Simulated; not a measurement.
# BaBi2O6: a trial structure relaxed

The task: take a trial cell of BaBi2O6 to zero force and stress.

Computed with an electronic-structure code (DFT PBE, scalar-relativistic, plane waves, PAW, unless a step's input says otherwise).

## (1) The starting structure

The structure is cubic, space group Fm-3m (No. 225). The conventional cell has a = 9.064 Å, b = 9.064 Å, c = 9.064 Å, α = 90.00°, β = 90.00°, γ = 90.00°. Ba (site symmetry m-3m) has 12 O at 3.20 Å as nearest neighbours. Bi (site symmetry -43m) has 6 O at 2.27 Å as nearest neighbours. Around O (site symmetry mmm) lie 2 Bi at 2.27 Å and 2 Ba at 3.20 Å.

Coordinates:

```cif
data_structure
_symmetry_space_group_name_H-M 'P 1'
_symmetry_Int_Tables_number 1
_cell_length_a 6.4091
_cell_length_b 6.4091
_cell_length_c 6.4091
_cell_angle_alpha 60.000
_cell_angle_beta 60.000
_cell_angle_gamma 60.000
_cell_volume 186.16
loop_
_atom_site_label
_atom_site_type_symbol
_atom_site_fract_x
_atom_site_fract_y
_atom_site_fract_z
_atom_site_occupancy
Ba1 Ba 0.00000 0.00000 0.00000 1
Bi1 Bi 0.75000 0.75000 0.75000 1
Bi2 Bi 0.25000 0.25000 0.25000 1
O1 O 0.50000 0.00000 0.00000 1
O2 O 0.00000 0.50000 0.50000 1
O3 O 0.00000 0.50000 0.00000 1
O4 O 0.50000 0.00000 0.50000 1
O5 O 0.00000 0.00000 0.50000 1
O6 O 0.50000 0.50000 0.00000 1
```

The cell is invented: ordered vacancies on the A sites of perovskite (Fm-3m, No. 225). Lengths come from tabulated atomic sizes and are only a guess.

## (2) Probe: one point on a coarse mesh

The input, input.yaml:

```yaml
crystal:
  lattice:
    - [0.0, 4.53193584, 4.53193584]
    - [4.53193584, 0.0, 4.53193584]
    - [4.53193584, 4.53193584, 0.0]
  atoms:
    - { symbol: Ba, position: [0.0, 0.0, 0.0] }
    - { symbol: Bi, position: [0.75, 0.75, 0.75] }
    - { symbol: Bi, position: [0.25, 0.25, 0.25] }
    - { symbol: O, position: [0.5, 0.0, 0.0] }
    - { symbol: O, position: [0.0, 0.5, 0.5] }
    - { symbol: O, position: [0.0, 0.5, 0.0] }
    - { symbol: O, position: [0.5, 0.0, 0.5] }
    - { symbol: O, position: [0.0, 0.0, 0.5] }
    - { symbol: O, position: [0.5, 0.5, 0.0] }
basis:
  ecutwfc: 420
kpoints:
  mp_grid: { grid: [4, 4, 4] }
hamiltonian:
  xc: pbe
scf:
  occupations: { method: gaussian, width: 0.1 }
  lower_state_search: "off"
output:
  forces: true
  stress: true
  eigenvalues: true
```

On the command line:

```sh
dft run input.yaml --threads 1 --pin off --max-ram 2048MiB --backend cpu --events-out ev --progress --plain --runs-dir out
```

Output (excerpt; [...] marks lines left out):

```text
[...]
SCF converged after 6 iterations
Free energy (F): -34141.403990 eV
[...]
E sigma→0 (E₀):  -34141.375080 eV
Entropy (-TS):   -0.057821 eV (-6.425 meV/atom)
Fermi energy:    4.250382 eV
[...]
--- Forces (eV/Å), atoms counted from 1 ---
  atom   1  Ba    -0.00000000     0.00000000    -0.00000000
  atom   2  Bi    -0.00000000     0.00000000     0.00000000
  atom   3  Bi    -0.00000000     0.00000000    -0.00000000
  atom   4  O      0.00000000    -0.00000000    -0.00000000
  atom   5  O      0.00000000    -0.00000000    -0.00000000
  atom   6  O      0.00000000    -0.00000000    -0.00000000
  atom   7  O      0.00000000    -0.00000000    -0.00000000
  atom   8  O      0.00000000    -0.00000000     0.00000000
[...]
--- Stress (GPa, compression-positive) ---
      -10.789306       0.000000      -0.000000
       -0.000000     -10.789306      -0.000000
        0.000000      -0.000000     -10.789306
  P = ⅓ Tr σ = -10.7893 GPa (-107.893 kbar)
--- Band table (eV; the first three rows and the last of 8) ---
[...]
```

It took 7.6 s on 1 thread of Arm Neoverse N1, shared host; peak memory 0.52 GiB.

The probe gives pressure -10.8 GPa, largest force 0.00 eV/Å, gap on this mesh none (metal). A guess like this is first relaxed loosely on the coarse mesh.

(Part 1 of 3 ends here.)
